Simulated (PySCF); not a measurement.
**triplet GeClF: levels of theory compared**

We compute a comparison of 4 runs (U-wB97X/def2-TZVP, UPBE/def2-TZVP, UPBE0/def2-TZVP, UTPSS/def2-TZVP) of triplet GeClF. Input form: a Python script.

Program for the calculation: PySCF 2.14.0.

1 further run of the same task is left out (set aside as unsound or not needed).

## Step 1: The structure to begin with

GeClF: 3 atoms, total charge 0, spin state triplet. As SMILES of the parent species, `[F][Ge][Cl]`. Geometry: relaxed at PBE0-D4/def2-TZVP. That shape belongs to the parent species and isn't relaxed for this state.

Bond lengths: F1–Ge2 1.748 Å, Ge2–Cl3 2.180 Å. Angles: F1–Ge2–Cl3 98.3°.

## Step 2: The energy at U-wB97X/def2-TZVP (run 1)

Contents of calc.py:

```python
from pyscf import gto, dft

mol = gto.Mole()
mol.atom = '''
F        0.110400       1.418700       0.206200
Ge      -0.762800       0.035600      -0.410300
Cl       0.641600      -1.519100       0.191000
'''
mol.spin = 2
mol.max_memory = 1860
mol.charge = 0
mol.verbose = 4
mol.basis = 'def2-tzvp'
mol.build()

mf = dft.UKS(mol)
mf.xc = 'wb97x'
mf.grids.level = 5
mf.conv_tol = 1e-10
mf.kernel()
if not mf.converged:
    mf = mf.newton().run(mf.mo_coeff, mf.mo_occ)

energy = mf.e_tot
print(f'total energy: {energy:.8f} hartree')
```

The run is started by

```bash
OMP_NUM_THREADS=1 python calc.py
```

The program printed:

```text
PySCF version 2.14.0

[... 51 lines left out ...]
WARN: HOMO -0.0632798295598391 >= LUMO -0.310559345275756
[... 66 lines left out ...]
converged SCF energy = -2637.08061117345  <S^2> = 2.0072941  2S+1 = 3.0048588
total energy: -2637.08061117 hartree
```

Run time: 64 s. Hardware: 1 thread of Arm Neoverse V1, shared host; peak memory 0.65 GiB.

## Step 3: A single-point energy at UPBE/def2-TZVP (run 2)

Contents of input.py:

```python
from pyscf import gto, dft

mol = gto.Mole()
mol.atom = '''
F      0.110400     1.418700     0.206200
Ge    -0.762800     0.035600    -0.410300
Cl     0.641600    -1.519100     0.191000
'''
mol.charge = 0
mol.verbose = 3
mol.spin = 2
mol.max_memory = 1860
mol.basis = 'def2-tzvp'
mol.build()

mf = dft.UKS(mol)
mf.xc = 'pbe'
mf.conv_tol = 1e-10
mf.grids.level = 5
mf.kernel()
if not mf.converged:
    mf = mf.newton().run(mf.mo_coeff, mf.mo_occ)

e_tot = mf.e_tot
print('E = %.10f Eh' % e_tot)
```

The run is started by

```bash
OMP_NUM_THREADS=1 python input.py
```

The program printed:

```text
WARN: HOMO -0.109101891311944 >= LUMO -0.269661086523456

WARN: HOMO -0.149096934839574 >= LUMO -0.183713098540374

WARN: HOMO -0.156389503117218 >= LUMO -0.255953237997906

WARN: HOMO -0.140100771079226 >= LUMO -0.250299224502925

WARN: HOMO -0.161010246187125 >= LUMO -0.259213520669534

WARN: HOMO -0.155201225383387 >= LUMO -0.25778721618258

WARN: HOMO -0.154889178502962 >= LUMO -0.255398695144946

WARN: HOMO -0.15553998350758 >= LUMO -0.255650525881556

WARN: HOMO -0.155535372982357 >= LUMO -0.255561381002484

WARN: HOMO -0.155483942586258 >= LUMO -0.255473194874874

WARN: HOMO -0.155519754166107 >= LUMO -0.255496450738649

WARN: HOMO -0.155521136969348 >= LUMO -0.255497573474569

WARN: HOMO -0.155520841906728 >= LUMO -0.25549811767563

WARN: HOMO -0.155521152144054 >= LUMO -0.255498013582003

converged SCF energy = -2636.48312849657  <S^2> = 2.0022537  2S+1 = 3.0015021
E = -2636.4831284966 Eh
```

Run time: 31 s. Hardware: 1 thread of Arm Neoverse V1, shared host; peak memory 0.64 GiB.

## Step 4: The energy at UPBE0/def2-TZVP (run 3)

Contents of calc.py:

```python
from pyscf import gto, dft

mol = gto.M(
    atom='''
F    0.110400   1.418700   0.206200
Ge  -0.762800   0.035600  -0.410300
Cl   0.641600  -1.519100   0.191000
''',
    max_memory=1860,
    verbose=3,
    basis='def2-tzvp',
    charge=0,
    spin=2,
)

calc0 = dft.UKS(mol, xc='pbe0')
calc0.conv_tol = 1e-10
calc0.grids.level = 5
calc0.kernel()
if not calc0.converged:
    calc0 = calc0.newton().run(calc0.mo_coeff, calc0.mo_occ)

e_tot = calc0.e_tot
print('E(%s) = %.9f' % ('PBE0', e_tot))
```

The run is started by

```bash
OMP_NUM_THREADS=1 python calc.py
```

The program printed:

```text
WARN: HOMO -0.0976534001094933 >= LUMO -0.287774243679273

WARN: HOMO -0.21642758147253 >= LUMO -0.240708745898645

WARN: HOMO -0.203049985723858 >= LUMO -0.241987507125955

WARN: HOMO -0.195630024499593 >= LUMO -0.229661300937323

WARN: HOMO -0.201190019585731 >= LUMO -0.225181677159561

WARN: HOMO -0.199799814652685 >= LUMO -0.222986716909375

WARN: HOMO -0.200261514934795 >= LUMO -0.222259764631865

WARN: HOMO -0.200364878583962 >= LUMO -0.222220514859728

WARN: HOMO -0.200384089618147 >= LUMO -0.222185980371265

WARN: HOMO -0.200396273074219 >= LUMO -0.222197296366403

WARN: HOMO -0.200387434620467 >= LUMO -0.222200953802599

WARN: HOMO -0.200390577498432 >= LUMO -0.222203999071354

WARN: HOMO -0.200389179298121 >= LUMO -0.22220530460369

WARN: HOMO -0.200388221690275 >= LUMO -0.222205118970798

WARN: HOMO -0.200388247874699 >= LUMO -0.222205147556778

WARN: HOMO -0.200388093393599 >= LUMO -0.222205062530399

converged SCF energy = -2636.5668428488  <S^2> = 2.0042741  2S+1 = 3.0028481
E(PBE0) = -2636.566842849
```

Wall time 39 s (1 thread of Arm Neoverse V1, shared host); peak memory 0.64 GiB.

## Step 5: A single-point energy at UTPSS/def2-TZVP (run 4)

Contents of run.py:

```python
from pyscf import gto, dft

mol = gto.M(
    atom=[
    ('F', (0.110400, 1.418700, 0.206200)),
    ('Ge', (-0.762800, 0.035600, -0.410300)),
    ('Cl', (0.641600, -1.519100, 0.191000)),
],
    max_memory=1860,
    verbose=4,
    spin=2,
    basis='def2-tzvp',
)

calc0 = dft.UKS(mol, xc='tpss')
calc0.conv_tol = 1e-10
calc0.grids.level = 5
calc0.kernel()
if not calc0.converged:
    calc0 = calc0.newton().run(calc0.mo_coeff, calc0.mo_occ)

e_final = calc0.e_tot
print('E(%s) = %.9f' % ('TPSS', e_final))
```

The run is started by

```bash
OMP_NUM_THREADS=1 python run.py
```

The program printed:

```text
PySCF version 2.14.0

[... 53 lines left out ...]
[... the frontier-level lines of each cycle are left out ...]
[... 17 lines left out ...]
[... 17 lines left out ...]
[... 17 lines left out ...]
[... 17 lines left out ...]
[... 1 line left out ...]
cycle= 13 E= -2637.07455431074  delta_E= -1.39e-10  |g|= 5.29e-06  |ddm|= 2.18e-05


cycle= 14 E= -2637.07455431075  delta_E= -9.09e-12  |g|= 6.63e-07  |ddm|= 6.19e-06


Extra cycle  E= -2637.07455431075  delta_E= -3.18e-12  |g|= 8.61e-07  |ddm|= 1.73e-06
converged SCF energy = -2637.07455431075  <S^2> = 2.0031079  2S+1 = 3.0020712
E(TPSS) = -2637.074554311
```

Wall time 77 s (1 thread of Arm Neoverse V1, shared host); peak memory 0.68 GiB.

## Step 6: All runs side by side

```tsv
run	level	energy (Eh)	dipole moment (D)	HOMO energy (eV)	⟨S²⟩	wall time
1	U-wB97X/def2-TZVP	-2637.080611	2.03	-7.48	2.007	64 s
2	UPBE/def2-TZVP	-2636.483128	1.75	-4.23	2.002	31 s
3	UPBE0/def2-TZVP	-2636.566843	2.09	-5.45	2.004	39 s
4	UTPSS/def2-TZVP	-2637.074554	1.86	-4.40	2.003	77 s
```

## Step 7: Results

| quantity | value |
| --- | --- |
| run 4: total energy | -2637.07455 Eh |
| run 4: dipole moment | 1.86 D |
| run 4: HOMO energy (highest over α and β) | -4.40 eV |
| run 4: ⟨S²⟩ | 2.003 |

**Reading.** The dipole moment (its size) runs from 1.75 D (UPBE/def2-TZVP) to 2.09 D (UPBE0/def2-TZVP). Totals of different functionals can't be ranked against each other. All runs together took 3.5 min, the longest 77 s.
